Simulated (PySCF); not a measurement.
# CH₈B₃N₃: runs on many settings, part 2 of 2

PySCF 2.14.0. Atoms count from 0. The steps go on from the part before.

## Step 6: Spin-spin couplings: B97-D/MINI

What the job is given:

```
{"job": {"kind": "j", "xc": "B97-D", "basis": "MINI", "scf": {"guess": "random", "max_cycle": 90}}, "charge": 0, "multiplicity": 1}
C      2.162547    -0.353548     0.053543
N      0.729273    -0.110980     0.034318
B     -0.159533    -1.219097    -0.020860
N     -1.551509    -0.963522    -0.069111
B     -2.101839     0.340755    -0.067422
N     -1.174669     1.407856    -0.009576
B      0.229191     1.217399     0.041425
H      2.525102    -0.595104    -0.949863
H      2.402155    -1.191723     0.709254
H      2.693676     0.530302     0.404679
H      0.249796    -2.321006    -0.022249
H     -2.178845    -1.752218    -0.104959
H     -3.261079     0.527026    -0.111838
H     -1.527043     2.352714    -0.003883
H      0.958363     2.139137     0.094630
```

Level: B97-D/MINI indirect spin-spin coupling, non-relativistic, gas phase.

The program printed:

```text
start from random orthonormal orbitals
final grid: 120784 points
cycle   1  E = -267.0391646328  dE = -7.420e+01  |g| = 3.740e+00  |ddm| = 2.507e+01
cycle   2  E = -248.0426839373  dE =  1.900e+01  |g| = 6.318e+00  |ddm| = 2.514e+01
cycle   3  E = -276.2060860415  dE = -2.816e+01  |g| = 2.962e+00  |ddm| = 2.057e+01
cycle   4  E = -278.7155660049  dE = -2.509e+00  |g| = 1.605e+00  |ddm| = 5.324e+00
cycle   5  E = -279.1833221271  dE = -4.678e-01  |g| = 1.024e+00  |ddm| = 1.445e+00
cycle   6  E = -279.4317870988  dE = -2.485e-01  |g| = 6.213e-01  |ddm| = 9.961e-01
cycle   7  E = -279.4968639461  dE = -6.508e-02  |g| = 4.871e-01  |ddm| = 8.325e-01
cycle   8  E = -279.5618001134  dE = -6.494e-02  |g| = 1.167e-01  |ddm| = 5.459e-01
cycle   9  E = -279.5655680829  dE = -3.768e-03  |g| = 6.300e-02  |ddm| = 1.741e-01
cycle  10  E = -279.5667316627  dE = -1.164e-03  |g| = 6.356e-03  |ddm| = 9.820e-02
cycle  11  E = -279.5667472299  dE = -1.557e-05  |g| = 1.577e-03  |ddm| = 1.337e-02
cycle  12  E = -279.5667480046  dE = -7.747e-07  |g| = 3.739e-04  |ddm| = 2.975e-03
cycle  13  E = -279.5667480547  dE = -5.007e-08  |g| = 7.724e-05  |ddm| = 7.769e-04
cycle  14  E = -279.5667480576  dE = -2.973e-09  |g| = 5.422e-06  |ddm| = 1.840e-04
cycle  15  E = -279.5667480576  dE = -8.981e-12  |g| = 6.300e-07  |ddm| = 1.031e-05
converged SCF energy = -279.5667480576

Indirect spin-spin couplings (Hz)
  i      j    bonds     total        FC       PSO       DSO        SD
  0 C    1 N    1     -8.719    -8.112     0.097    -0.103    -0.601
  0 C    2 B    2      0.078     0.161    -0.043    -0.027    -0.012
  0 C    3 N    3     -1.060    -1.068    -0.002     0.028    -0.018
  0 C    4 B    4     -0.340    -0.239    -0.013    -0.094     0.006
  0 C    5 N    3     -1.073    -1.106     0.020     0.028    -0.015
  0 C    6 B    2      0.304     0.408    -0.067    -0.032    -0.004
  0 C    7 H    1     70.512    69.771    -0.156     0.897         -
  0 C    8 H    1     71.206    70.444    -0.133     0.895         -
  0 C    9 H    1     71.090    70.313    -0.116     0.893         -
  0 C   10 H    3      2.615     2.615    -0.053     0.053         -
  0 C   14 H    3      2.738     2.765    -0.065     0.039         -
  1 N    2 B    1    -15.529   -17.328     2.143    -0.140    -0.205
  1 N    3 N    2     -0.226    -0.050    -0.140     0.005    -0.042
  1 N    4 B    3     -1.987    -1.736    -0.059    -0.003    -0.189
  1 N    5 N    2     -0.216    -0.039    -0.141     0.005    -0.041
  1 N    6 B    1    -15.820   -17.622     2.150    -0.140    -0.208
  1 N    7 H    2      1.188     1.282    -0.121     0.020     0.006
  1 N    8 H    2      1.015     1.069    -0.077     0.022     0.000
  1 N    9 H    2      0.934     0.962    -0.049     0.022     0.000
  1 N   10 H    2      0.840     0.405     0.434     0.003    -0.002
  1 N   11 H    3     -1.978    -2.239     0.060     0.198     0.004
  1 N   12 H    4      0.513     0.412    -0.019     0.111     0.010
  1 N   13 H    3     -1.992    -2.254     0.059     0.198     0.004
  1 N   14 H    2      0.875     0.438     0.436     0.004    -0.003
  2 B    3 N    1    -14.432   -16.289     2.167    -0.121    -0.188
  2 B    4 B    2     -1.681    -1.556     0.004    -0.061    -0.068
  2 B    5 N    3     -1.844    -1.618    -0.052    -0.001    -0.173
  2 B    6 B    2     -1.559    -1.444    -0.013    -0.038    -0.065
  2 B    7 H    3      0.454     0.664    -0.082    -0.107    -0.021
  2 B    8 H    3      0.796     0.797    -0.137     0.136     0.000
  2 B    9 H    3      3.461     3.967     0.061    -0.576     0.010
  2 B   10 H    1     91.310    90.190    -0.606     1.402     0.323
  2 B   11 H    2     -4.040    -2.688    -0.712    -0.572    -0.067
  2 B   12 H    3      1.968     2.435     0.032    -0.490    -0.009
  2 B   13 H    4     -1.065    -0.422     0.047    -0.642    -0.048
  2 B   14 H    3      1.390     1.858     0.036    -0.495    -0.009
  3 N    4 B    1    -14.231   -16.048     2.118    -0.118    -0.183
  3 N    5 N    2     -0.016     0.170    -0.153     0.002    -0.035
  3 N    6 B    3     -1.822    -1.601    -0.051    -0.001    -0.170
  3 N    7 H    4      0.317     0.233    -0.001     0.085     0.000
  3 N    8 H    4      0.158     0.091    -0.004     0.077    -0.005
  3 N   10 H    2      0.453     0.004     0.420     0.032    -0.002
  3 N   11 H    1    -32.501   -30.496    -1.263    -0.497    -0.246
  3 N   12 H    2      0.337    -0.106     0.403     0.046    -0.005
  3 N   13 H    3     -2.080    -2.373     0.065     0.222     0.006
  3 N   14 H    4      0.447     0.333    -0.020     0.125     0.008
  4 B    5 N    1    -14.252   -16.087     2.138    -0.118    -0.187
  4 B    6 B    2     -1.678    -1.552     0.003    -0.062    -0.068
  4 B    8 H    5     -0.159     0.156     0.019    -0.323    -0.011
  4 B    9 H    5     -0.291     0.031     0.021    -0.333    -0.010
  4 B   10 H    3      1.941     2.411     0.034    -0.495    -0.010
  4 B   11 H    2     -4.195    -2.849    -0.677    -0.611    -0.059
  4 B   12 H    1     91.453    90.397    -0.573     1.313     0.316
  4 B   13 H    2     -4.220    -2.863    -0.685    -0.611    -0.061
  4 B   14 H    3      1.924     2.394     0.034    -0.494    -0.010
  5 N    6 B    1    -14.418   -16.251     2.138    -0.121    -0.183
  5 N    7 H    4      0.308     0.209     0.002     0.096     0.002
  5 N   10 H    4      0.452     0.337    -0.019     0.125     0.009
  5 N   11 H    3     -2.072    -2.366     0.065     0.223     0.006
  5 N   12 H    2      0.361    -0.089     0.408     0.046    -0.004
  5 N   13 H    1    -32.525   -30.516    -1.266    -0.497    -0.246
  5 N   14 H    2      0.412    -0.029     0.411     0.031    -0.002
  6 B    7 H    3      0.755     1.094    -0.039    -0.280    -0.020
  6 B    8 H    3      2.448     2.916     0.034    -0.505     0.003
  6 B    9 H    3      0.899     0.837    -0.160     0.219     0.004
  6 B   10 H    3      1.419     1.891     0.034    -0.496    -0.010
  6 B   11 H    4     -1.060    -0.418     0.047    -0.642    -0.048
  6 B   12 H    3      1.961     2.426     0.033    -0.490    -0.009
  6 B   13 H    2     -4.013    -2.678    -0.699    -0.570    -0.066
  6 B   14 H    1     91.570    90.450    -0.597     1.399     0.318
  7 H    8 H    2     -9.392    -8.000     0.575    -1.966         -
  7 H    9 H    2     -9.441    -8.024     0.568    -1.986         -
  7 H   10 H    4     -0.469    -0.484    -0.066     0.081         -
  7 H   11 H    5     -0.861     0.021     0.184    -1.066         -
  7 H   12 H    6     -0.969    -0.235     0.162    -0.896         -
  7 H   13 H    5     -0.929     0.053     0.207    -1.189         -
  7 H   14 H    4     -0.982    -0.515     0.070    -0.537         -
  8 H    9 H    2     -9.481    -8.007     0.561    -2.035         -
  8 H   10 H    4      0.479    -0.382    -0.289     1.150         -
  8 H   11 H    5     -0.755    -0.003     0.160    -0.913         -
  8 H   12 H    6     -0.875    -0.116     0.170    -0.930         -
  8 H   13 H    5     -0.996     0.132     0.245    -1.372         -
  8 H   14 H    4     -1.318    -0.314     0.224    -1.227         -
  9 H   10 H    4     -1.338    -0.164     0.276    -1.450         -
  9 H   11 H    5     -1.013     0.164     0.258    -1.435         -
  9 H   12 H    6     -0.811    -0.040     0.174    -0.945         -
  9 H   13 H    5     -0.712     0.003     0.152    -0.867         -
  9 H   14 H    4      0.860    -0.340    -0.365     1.565         -
 10 H   11 H    3      2.839     3.188    -0.223    -0.126         -
 10 H   12 H    4     -1.134    -0.076     0.188    -1.246         -
 10 H   13 H    5     -1.200     0.243     0.272    -1.715         -
 10 H   14 H    4     -0.911     0.229     0.227    -1.367         -
 11 H   12 H    3      2.567     3.016    -0.178    -0.272         -
 11 H   13 H    4     -1.340     0.604     0.310    -2.254         -
 11 H   14 H    5     -1.204     0.238     0.271    -1.713         -
 12 H   13 H    3      2.590     3.038    -0.182    -0.266         -
 12 H   14 H    4     -1.135    -0.079     0.188    -1.244         -
 13 H   14 H    3      2.811     3.152    -0.218    -0.123         -
```

It took 8.2 s on 1 thread of Intel Xeon Platinum 8488C, shared host.

It converged, yet the result is unsound: the basis MINI is minimal. Its HOMO lies at -8.21 eV, against -7.54 eV in step 2 (PBE0/pcSseg-1), a different level, so the two don't compare directly.

## Step 7: Side by side: electronic excitations

Excitations and ground-state properties, with basis size and wall time:

```
                run  lowest singlet (eV)  brightest (eV)      f  gap (eV)  α (Å³)  μ (D)  functions  time
     PBE0/def2-SVPD                 6.45            7.49  0.233      7.82   10.73   0.08        204  24 s
CAM-B3LYP/def2-SVPD                 6.58            6.58  0.013      9.92   10.63   0.08        204  29 s
 B97-2/ANO-RCC-VDZP                 6.59            7.80  0.302      7.72    9.72   0.06        138  21 s
```

## Step 8: Summary of results

The summary covers parts 1 to 2.

```
                                                                    quantity                                            value
                                      13C shifts against TMS (PBE0/pcSseg-1)                                         42.1 ppm
      1H shifts against TMS (PBE0/pcSseg-1, means over atoms taken as alike)                       5.94, 4.85, 4.69, 3.44 ppm
     15N shifts against NH3 (PBE0/pcSseg-1, means over atoms taken as alike)                                 147.7, 146.3 ppm
11B shifts against BF3·OEt2 (PBE0/pcSseg-1, means over atoms taken as alike)                                   28.1, 25.4 ppm
                                             lowest singlet (PBE0/def2-SVPD)                      6.45 eV (192 nm), f = 0.016
                                    brightest single state of those computed                      state 5, 7.49 eV, f = 0.233
                                                              lowest triplet                                          5.83 eV
                                                 range of the lowest singlet                                  6.45 to 6.59 eV
                                               property runs in this session  5, of which 0 failed and 1 gave unsound results
```

In words: Single values in the summary come from the first sound run of each kind (PBE0/pcSseg-1; PBE0/def2-SVPD), which need not be the best level. At PBE0/pcSseg-1: Shielding is most anisotropic at N1 (span 291 ppm, paramagnetic term -208 ppm). The first singlet state (HOMO→LUMO 0.53, HOMO→LUMO+1 0.24) lies at 6.45 eV and is weak; of the 6 states computed, the strongest absorption comes from state 5 at 7.49 eV. The lowest triplet lies 0.62 eV below the lowest singlet (triplets in Tamm-Dancoff, singlets in full TDDFT). The lowest singlet runs from 6.45 eV (PBE0/def2-SVPD) to 6.59 eV (B97-2/ANO-RCC-VDZP), while the orbital gap spans 7.72 to 9.92 eV. The lowest state need not be the same one in every run. The runs solved for a few states only, so the brightest column depends on that window.
